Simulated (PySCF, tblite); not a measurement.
# C₄H₁₁OPSi₂: geometry, infrared bands and NMR shifts

Wanted: the infrared bands and NMR shifts of C₄H₁₁OPSi₂ (`C#C[SiH2][Si@@H](P)OCC`), by calculation.

Computed with tblite 0.8.0 and PySCF 2.14.0, with density-fitted response routines of our own, on a single molecule in the gas phase. Atoms count from 0, in the outputs and in this text.

### Step 1. Starting geometry

19 atoms, charge 0, multiplicity 1; geometry from: force field or distance geometry start.

Bonds of the start (Å): C0–C1 1.21, C1–Si2 1.87, Si2–Si3 2.34, Si3–P4 2.22, Si3–O5 1.67, O5–C6 1.42, C6–C7 1.52, C0–H8 1.06, Si2–H9 1.49, Si2–H10 1.48, Si3–H11 1.47, P4–H12 1.41, P4–H13 1.41, C6–H14 1.09, C6–H15 1.09, C7–H16 1.09, C7–H17 1.11, C7–H18 1.10.

### Step 2. Optimising the geometry with GFN2-xTB

The job: settings as JSON, then the geometry in Å.

```
{"job": {"kind": "relax", "xc": "GFN2-xTB", "basis": "xTB"}, "charge": 0, "multiplicity": 1}
C      4.570100    -1.040700    -0.591500
C      3.561400    -0.872300     0.052300
Si     2.024300    -0.634000     1.089200
Si     0.296100     0.119000    -0.298800
P     -0.079200    -1.322800    -1.946100
O     -1.136700     0.268400     0.552900
C     -2.108700     1.197100     0.086000
C     -3.296400     1.139100     1.030900
H      5.452800    -1.185600    -1.164600
H      1.633200    -1.922700     1.729000
H      2.275500     0.357100     2.165800
H      0.637100     1.420600    -0.896400
H      1.266900    -1.516400    -2.318000
H     -0.157400    -2.492700    -1.167300
H     -2.437700     0.943600    -0.923300
H     -1.704000     2.213500     0.100500
H     -3.000800     1.385100     2.053400
H     -3.723200     0.117600     1.052800
H     -4.083200     1.835200     0.715300
```

The run is started by

```bash
OMP_NUM_THREADS=1 python probes_run.py task.json out
```

One launch serves the whole session: the jobs run in the order shown.

Output:

```text
step      E/eV     max force
  0    -657.54444    1.365
  1    -657.61311    0.774
  2    -657.64314    1.759
  3    -657.65447    1.553
  4    -657.67478    0.461
  5    -657.68970    0.399
  6    -657.70462    0.593
  7    -657.71435    0.402
  8    -657.72239    0.240
  9    -657.72806    0.229
 10    -657.73346    0.303
 11    -657.73839    0.222
 12    -657.74291    0.134
 13    -657.74709    0.178
 14    -657.75102    0.187
 15    -657.75443    0.145
 16    -657.75743    0.136
 17    -657.76045    0.144
 18    -657.76375    0.199
 19    -657.76716    0.206
 20    -657.77042    0.190
 21    -657.77363    0.130
 22    -657.77722    0.194
 23    -657.78129    0.205
 24    -657.78511    0.150
 25    -657.78831    0.145
 26    -657.79142    0.158
 27    -657.79484    0.179
 28    -657.79849    0.154
 29    -657.80182    0.140
 30    -657.80421    0.119
 31    -657.80583    0.086
 32    -657.80734    0.086
 33    -657.80922    0.102
 34    -657.81143    0.138
 35    -657.81352    0.113
 36    -657.81504    0.092
 37    -657.81608    0.076
 38    -657.81698    0.071
 39    -657.81791    0.089
 40    -657.81888    0.083
 41    -657.81983    0.085
 42    -657.82081    0.091
 43    -657.82191    0.111
 44    -657.82300    0.123
 45    -657.82386    0.083
 46    -657.82444    0.057
 47    -657.82488    0.058
 48    -657.82536    0.076
 49    -657.82603    0.074
 50    -657.82688    0.067
 51    -657.82772    0.063
 52    -657.82865    0.065
 53    -657.82971    0.087
 54    -657.83105    0.128
 55    -657.83270    0.131
 56    -657.83453    0.107
 57    -657.83641    0.099
 58    -657.83828    0.120
 59    -657.84012    0.166
 60    -657.84189    0.153
 61    -657.84269    0.168
 62    -657.84437    0.080
 63    -657.84525    0.068
 64    -657.84626    0.064
 65    -657.84662    0.093
 66    -657.84700    0.037
 67    -657.84725    0.036
 68    -657.84745    0.034
 69    -657.84766    0.050
 70    -657.84786    0.039
 71    -657.84806    0.030
 72    -657.84823    0.033
 73    -657.84837    0.034
 74    -657.84851    0.048
 75    -657.84864    0.030
 76    -657.84875    0.021
 77    -657.84884    0.022
 78    -657.84892    0.035
 79    -657.84903    0.050
 80    -657.84919    0.049
 81    -657.84935    0.028
 82    -657.84947    0.024
 83    -657.84956    0.036
 84    -657.84967    0.049
 85    -657.84983    0.058
 86    -657.85003    0.043
 87    -657.85016    0.020
 88    -657.85021    0.016
 89    -657.85025    0.018
 90    -657.85030    0.028
 91    -657.85038    0.027
 92    -657.85049    0.023
 93    -657.85059    0.025
 94    -657.85069    0.026
 95    -657.85083    0.032
 96    -657.85103    0.039
 97    -657.85127    0.040
 98    -657.85147    0.027
 99    -657.85157    0.025
100    -657.85164    0.019
101    -657.85172    0.024
102    -657.85181    0.021
103    -657.85189    0.021
104    -657.85194    0.018
105    -657.85199    0.014
106    -657.85204    0.019
107    -657.85208    0.016
108    -657.85212    0.015
109    -657.85215    0.013
110    -657.85217    0.014
111    -657.85219    0.010
```

The steps of the relaxation: (not every step is listed)

| step | energy from step 0 (eV) | largest force (eV/Å) |
| --- | --- | --- |
| 0 | 0.0000 | 1.3653 |
| 1 | -0.0687 | 0.7738 |
| 2 | -0.0987 | 1.7589 |
| 3 | -0.1100 | 1.5531 |
| 4 | -0.1303 | 0.4606 |
| 5 | -0.1453 | 0.3986 |
| 6 | -0.1602 | 0.5930 |
| 7 | -0.1699 | 0.4025 |
| 8 | -0.1780 | 0.2396 |
| 17 | -0.2160 | 0.1438 |
| 26 | -0.2470 | 0.1585 |
| 35 | -0.2691 | 0.1130 |
| 44 | -0.2786 | 0.1232 |
| 53 | -0.2853 | 0.0867 |
| 62 | -0.2999 | 0.0796 |
| 71 | -0.3036 | 0.0296 |
| 80 | -0.3048 | 0.0495 |
| 89 | -0.3058 | 0.0182 |
| 98 | -0.3070 | 0.0275 |
| 106 | -0.3076 | 0.0186 |
| 107 | -0.3076 | 0.0157 |
| 108 | -0.3077 | 0.0151 |
| 109 | -0.3077 | 0.0132 |
| 110 | -0.3077 | 0.0142 |
| 111 | -0.3077 | 0.0098 |

Distances of close pairs at the start and the end, largest changes first:

| bond | before (Å) | after (Å) | change (Å) |
| --- | --- | --- | --- |
| Si3–O5 | 1.674 | 1.626 | -0.047 |
| Si3–P4 | 2.221 | 2.259 | +0.038 |
| P4–H12 | 1.410 | 1.380 | -0.030 |
| Si2–Si3 | 2.341 | 2.314 | -0.027 |
| O5–C6 | 1.423 | 1.400 | -0.023 |
| P4–H13 | 1.408 | 1.385 | -0.023 |
| C7–H17 | 1.107 | 1.087 | -0.020 |
| C1–Si2 | 1.869 | 1.851 | -0.018 |

The next job starts from the end point, and lists it.

### Step 3. Infrared spectrum with GFN2-xTB

The job: settings as JSON, then the geometry in Å.

```
{"job": {"kind": "ir", "xc": "GFN2-xTB", "basis": "xTB"}, "charge": 0, "multiplicity": 1}
C      4.494501    -1.200353    -0.260529
C      3.457986    -0.933537     0.288429
Si     1.852368    -0.515572     1.108868
Si     0.458815     0.343768    -0.526731
P     -0.373242    -1.009718    -2.132373
O     -0.772360     0.823652     0.420836
C     -2.068132     1.190984     0.039208
C     -3.044632     0.872329     1.159434
H      5.403552    -1.434370    -0.737343
H      1.381395    -1.768419     1.727496
H      2.174221     0.420731     2.194338
H      0.963169     1.482189    -1.325867
H      0.862402    -1.444818    -2.566919
H     -0.534906    -2.112219    -1.310225
H     -2.347191     0.650292    -0.875328
H     -2.076094     2.264833    -0.182937
H     -2.763762     1.412483     2.060138
H     -3.027051    -0.193511     1.373495
H     -4.050843     1.160507     0.868161
```

Output:

```text
mode    cm-1     km/mol
  1       7.3      0.06
  2      26.9      0.12
  3      46.4      0.20
  4      71.4      2.07
  5      84.4      1.87
  6     102.1      3.92
  7     116.1      4.92
  8     171.9     12.93
  9     204.4      0.61
 10     210.5      2.07
 11     252.0      8.14
 12     278.6      9.95
 13     356.5     11.77
 14     391.0     36.70
 15     422.2      7.60
 16     508.4      5.51
 17     553.4     17.65
 18     590.9    307.57
 19     634.1    164.31
 20     650.4     48.90
 21     675.6     12.65
 22     686.3     38.29
 23     690.3    289.31
 24     718.9     63.00
 25     739.2    104.24
 26     767.2     54.86
 27     791.3    228.52
 28     830.3      0.76
 29     994.1     63.11
 30    1095.3     24.43
 31    1131.7    209.07
 32    1146.2     47.93
 33    1150.0     10.22
 34    1266.6      2.85
 35    1347.0     11.06
 36    1399.8     10.98
 37    1476.9      4.08
 38    1483.3      1.56
 39    1493.5      2.34
 40    2083.7    200.07
 41    2155.7    335.26
 42    2200.2    191.45
 43    2203.0    102.79
 44    2298.1    149.14
 45    2396.2    142.76
 46    2881.6     57.83
 47    2914.4     47.92
 48    3041.2     27.12
 49    3044.0     12.98
 50    3046.7     33.68
 51    3347.7      0.80
```

The strongest bands and the atoms that carry them (share of the mass-weighted mode):

| cm⁻¹ | km/mol | atoms |
| --- | --- | --- |
| 591 | 307.6 | H11 46 %, H13 26 %, H10 11 %, Si3 11 % |
| 634 | 164.3 | H9 25 %, H11 20 %, H10 17 %, H13 11 % |
| 690 | 289.3 | H12 39 %, H8 15 %, Si2 12 % |
| 791 | 228.5 | H9 44 %, H10 41 % |
| 1132 | 209.1 | C6 38 %, O5 35 % |
| 2084 | 200.1 | H11 95 % |
| 2156 | 335.3 | H9 93 % |
| 2200 | 191.4 | H10 53 %, C1 25 %, C0 15 % |

### Step 4. Chemical shifts: PBE0/pcSseg-1

Same as in step 3 but for these lines:

```diff
@@ -1,2 +1,2 @@
-{"job": {"kind": "ir", "xc": "GFN2-xTB", "basis": "xTB"}, "charge": 0, "multiplicity": 1}
+{"job": {"kind": "nmr", "xc": "PBE0", "basis": "pcSseg-1"}, "charge": 0, "multiplicity": 1}
 C      4.494501    -1.200353    -0.260529
```

With the program's defaults for keys left out, this is: GIAO PBE0/pcSseg-1 NMR shielding, non-relativistic, gas phase.

Output:

```text
coarse grid: 17128 points
cycle   1  E = -1153.6892468009  dE =  7.143e-01  |g| = 7.437e-01  |ddm| = 3.924e+00
cycle   2  E = -1153.5507006064  dE =  1.385e-01  |g| = 1.133e+00  |ddm| = 1.863e+00
cycle   3  E = -1153.7972072662  dE = -2.465e-01  |g| = 1.448e-01  |ddm| = 1.301e+00
cycle   4  E = -1153.8013769457  dE = -4.170e-03  |g| = 4.147e-02  |ddm| = 1.742e-01
cycle   5  E = -1153.8017707032  dE = -3.938e-04  |g| = 1.726e-02  |ddm| = 5.689e-02
cycle   6  E = -1153.8018328118  dE = -6.211e-05  |g| = 8.554e-03  |ddm| = 1.768e-02
cycle   7  E = -1153.8018505636  dE = -1.775e-05  |g| = 1.086e-03  |ddm| = 6.219e-03
cycle   8  E = -1153.8018508874  dE = -3.238e-07  |g| = 2.226e-04  |ddm| = 1.601e-03
final grid: 150912 points
cycle   9  E = -1153.8599160420  dE = -2.882e-05  |g| = 9.663e-03  |ddm| = 3.053e-02
cycle  10  E = -1153.8599005613  dE =  1.548e-05  |g| = 1.346e-02  |ddm| = 1.655e-02
cycle  11  E = -1153.8599341553  dE = -3.359e-05  |g| = 1.483e-03  |ddm| = 1.027e-02
cycle  12  E = -1153.8599346346  dE = -4.793e-07  |g| = 1.704e-04  |ddm| = 1.675e-03
cycle  13  E = -1153.8599346406  dE = -5.997e-09  |g| = 5.208e-05  |ddm| = 1.824e-04
cycle  14  E = -1153.8599346411  dE = -4.775e-10  |g| = 2.772e-05  |ddm| = 6.885e-05
converged SCF energy = -1153.8599346411

GIAO shielding tensors (ppm)
atom      isotropic    diamagn.    paramagn.     s11        s22        s33       span
  0 C       81.333     260.224    -178.892     -3.690     -2.643    250.331    254.022
  1 C      102.870     260.120    -157.250      8.561      9.637    290.413    281.852
  2 Si     448.812     880.683    -431.871    426.929    451.983    467.524     40.596
  3 Si     349.216     882.184    -532.968    269.831    336.464    441.353    171.522
  4 P      616.580     969.719    -353.139    532.554    615.947    701.238    168.684
  5 O      307.271     403.895     -96.623    275.864    317.592    328.358     52.494
  6 C      123.314     243.214    -119.901     93.516    109.874    166.551     73.035
  7 C      166.252     246.501     -80.249    148.342    164.526    185.889     37.547
  8 H       29.894      32.990      -3.097     24.601     24.885     40.195     15.594
  9 H       27.391      29.403      -2.012     24.226     26.251     31.695      7.470
 10 H       27.252      28.733      -1.482     23.309     26.136     32.310      9.001
 11 H       25.765      30.691      -4.926     22.961     24.248     30.087      7.125
 12 H       30.830      32.056      -1.226     26.053     27.471     38.968     12.915
 13 H       30.610      32.829      -2.219     26.056     27.516     38.259     12.203
 14 H       27.714      31.036      -3.322     21.464     30.366     31.312      9.848
 15 H       27.895      29.207      -1.312     22.823     27.397     33.466     10.643
 16 H       30.274      28.798       1.476     26.542     28.441     35.839      9.297
 17 H       30.536      30.362       0.174     26.617     29.906     35.084      8.467
 18 H       30.790      26.512       4.278     26.722     27.606     38.043     11.321
```

Run time: 50 s. Hardware: 1 thread of Arm Neoverse V2, shared host; peak memory 0.94 GiB.

The references, computed at this level on geometries of the same kind, shield at (ppm): 1H TMS 31.72, 13C TMS 186.9, 29Si TMS 349.2, 17O H2O 336.1, 31P H3PO4 318.4. Their shielding less the atom's gives the shift. The references are single molecules in the gas phase, so shifts against H2O, NH3 or PH3 are not on the usual liquid scales. Atoms listed in one row are averaged.

| atoms | environment | σ (ppm) | δ (ppm) | δ scaled to CDCl3 |
| --- | --- | --- | --- | --- |
| C0 | terminal alkyne carbon | 81.3 | 105.6 | 101.1 |
| C1 | alkyne carbon | 102.9 | 84.1 | 80.1 |
| C6 | sp3 CH2 bonded to O | 123.3 | 63.6 | 60.2 |
| C7 | methyl carbon | 166.3 | 20.7 | 18.3 |
| H11 | hydrogen on a silicon bonded to O, P, Si | 25.77 | 5.95 | – |
| H10 | hydrogen on a silicon bonded to C, Si | 27.25 | 4.47 | – |
| H9 | hydrogen on a silicon bonded to C, Si | 27.39 | 4.33 | – |
| H14 | hydrogen on an sp3 CH2 bonded to O | 27.71 | 4.00 | 3.88 |
| H15 | hydrogen on an sp3 CH2 bonded to O | 27.90 | 3.82 | 3.71 |
| H8 | hydrogen on a terminal alkyne carbon | 29.89 | 1.82 | 1.82 |
| H16, H17, H18 | hydrogen on a methyl carbon | 30.53 | 1.18 | 1.22 |
| H12, H13 | hydrogen on a phosphorus bonded to Si | 30.72 | 1.00 | – |
| Si3 | silicon bonded to O, P, Si, H | 349.2 | -0.1 | – |
| Si2 | silicon bonded to C, Si, 2 H | 448.8 | -99.7 | – |
| P4 | phosphorus bonded to Si, 2 H | 616.6 | -298.2 | – |
| O5 | oxygen bonded to C, Si | 307.3 | 28.8 | – |

The scaled column applies a straight-line fit of computed shieldings to shifts measured in CDCl3 (root-mean-square error 0.16 ppm for H, 1.9 ppm for C).

The run also stored atomic charges by several schemes (e):

| atoms | Mulliken | IAO | Hirshfeld | ESP fit |
| --- | --- | --- | --- | --- |
| C0 | -0.20 | -0.20 | -0.09 | -0.36 |
| C1 | -0.18 | -0.32 | -0.16 | -0.11 |
| Si2 | 0.39 | 0.47 | 0.26 | 0.14 |
| Si3 | 0.54 | 0.71 | 0.29 | 0.41 |
| P4 | -0.26 | -0.13 | -0.02 | -0.38 |
| O5 | -0.64 | -0.65 | -0.22 | -0.48 |
| C6 | 0.02 | -0.04 | 0.01 | 0.57 |
| C7 | -0.28 | -0.42 | -0.12 | -0.35 |

Mayer bond orders: C0–C1 2.57, C1–Si2 0.89, Si2–Si3 0.88, Si3–P4 0.97, Si3–O5 0.95, O5–C6 0.88, C6–C7 1.07.

Orbitals, density, ELF and potential are computed afterwards from the orbital file.

Frontier orbitals at PBE0/pcSseg-1, with the share of their density that lies nearest to each atom:

| orbital | energy (eV) | lies on |
| --- | --- | --- |
| HOMO | -7.23 | P4 47 %; Si3 12 %; Si2 9 % |
| LUMO | -0.50 | Si3 24 %; Si2 14 %; H10 12 % |

ELF in a plane through or near 7 of the atoms.

Ten even steps from '0' (0.00) to '9' (1.00):
```
0000000000000000000000000000
0000000000000221000000000000
0000000000002787100000000000
0000000000554899400000000000
0000000005997799500000000000
0000000004996179001000000000
0000000000346685199300000000
0000112300028970699300000000
0006854530032131498105100000
0009995863171437526479800000
0009987847488166759689900000
0004766519109348616567400000
0000257778035127308971000000
0000135543577102009991000000
0000001103999200009980000000
0000000005999300000100000000
0000000002897000000000000000
0000000000130000000000000000
0000000000000000000000000000
0000000000000000000000000000
```
The map spans 16.5 Å across and 10.5 Å up, centred on the molecule. Atoms in the plane (x, y in Å): C0 (-4.6, -0.3), C1 (-3.5, -0.7), O5 (1.0, -0.4), H8 (-5.6, 0.0), H10 (-1.6, -2.6), H14 (2.3, 1.2), H16 (3.3, -1.7).

log10 of the density (e/Å³) in the same plane.

Values, 10 rows by 14 columns:
```
-4.0 -4.0 -4.0 -4.0 -4.0 -3.9 -3.3 -3.1 -4.0 -4.0 -4.0 -4.0 -4.0 -4.0
-4.0 -4.0 -4.0 -4.0 -3.7 -2.4 -1.7 -1.5 -2.4 -4.0 -4.0 -4.0 -4.0 -4.0
-4.0 -4.0 -4.0 -4.0 -3.0 -1.2 -0.4 -0.4 -1.7 -3.0 -4.0 -4.0 -4.0 -4.0
-4.0 -4.0 -3.1 -2.6 -2.6 -1.4 -0.3 -0.3 -1.2 -1.1 -2.7 -3.9 -4.0 -4.0
-4.0 -3.1 -1.2 -1.0 -1.4 -1.6 -0.4 -0.5 -0.5 -0.1 -1.5 -2.4 -4.0 -4.0
-4.0 -2.6 -0.1  1.4  0.1 -0.6 -0.2  0.0  0.3  0.2 -0.1 -1.5 -3.6 -4.0
-4.0 -3.3 -1.4 -0.4 -0.1 -0.1 -0.6 -1.0 -0.9 -0.3 -0.4 -2.2 -4.0 -4.0
-4.0 -4.0 -2.9 -2.0 -1.7 -0.3 -0.7 -2.4 -2.7 -1.5 -1.5 -3.2 -4.0 -4.0
-4.0 -4.0 -4.0 -4.0 -2.8 -1.7 -1.9 -3.2 -4.0 -3.6 -3.6 -4.0 -4.0 -4.0
-4.0 -4.0 -4.0 -4.0 -4.0 -3.2 -3.3 -4.0 -4.0 -4.0 -4.0 -4.0 -4.0 -4.0
```
The map spans 16.5 Å across and 10.5 Å up, centred on the molecule. Atoms in the plane (x, y in Å): C0 (-4.6, -0.3), C1 (-3.5, -0.7), O5 (1.0, -0.4), H8 (-5.6, 0.0), H10 (-1.6, -2.6), H14 (2.3, 1.2), H16 (3.3, -1.7).

On the surface of density 0.002 e/bohr³ the electrostatic potential runs from -0.89 V near O5 to 1.27 V near H8.

### Step 5. Outcome

| quantity | value |
| --- | --- |
| strongest single infrared mode (GFN2-xTB) | 2156 cm⁻¹, 335 km/mol |
| zero-point energy (GFN2-xTB) | 81.7 kcal/mol |
| 13C shifts against TMS (PBE0/pcSseg-1) | 105.6, 84.1, 63.6, 20.7 ppm |
| 1H shifts against TMS (PBE0/pcSseg-1) | 5.95, 4.47, 4.33, 4.00, 3.82, 1.82, 1.18, 1.00 ppm |
| 29Si shifts against TMS (PBE0/pcSseg-1) | -0.1, -99.7 ppm |
| 31P shifts against H3PO4 (PBE0/pcSseg-1) | -298.2 ppm |
| 17O shifts against H2O (PBE0/pcSseg-1) | 28.8 ppm |
| surface potential, least and greatest | -0.89 V and 1.27 V |

In words: Over 111 steps the energy fell by 0.308 eV; of the bonded pairs, Si3–O5 changed most, 1.674 to 1.626 Å. All 51 modes are real, so the xTB geometry is a minimum. The strongest single mode, at 2156 cm⁻¹, moves mainly H9. Unscaled tight-binding wavenumbers are off by several per cent, some by more. Its intensities can rank the bands wrongly. At PBE0/pcSseg-1: The widest tensor belongs to C1: span 282 ppm, with a paramagnetic part of -157 ppm. By nearest atom (PBE0/pcSseg-1), the HOMO sits on P4 47 %; Si3 12 % and the LUMO on Si3 24 %; Si2 14 %.
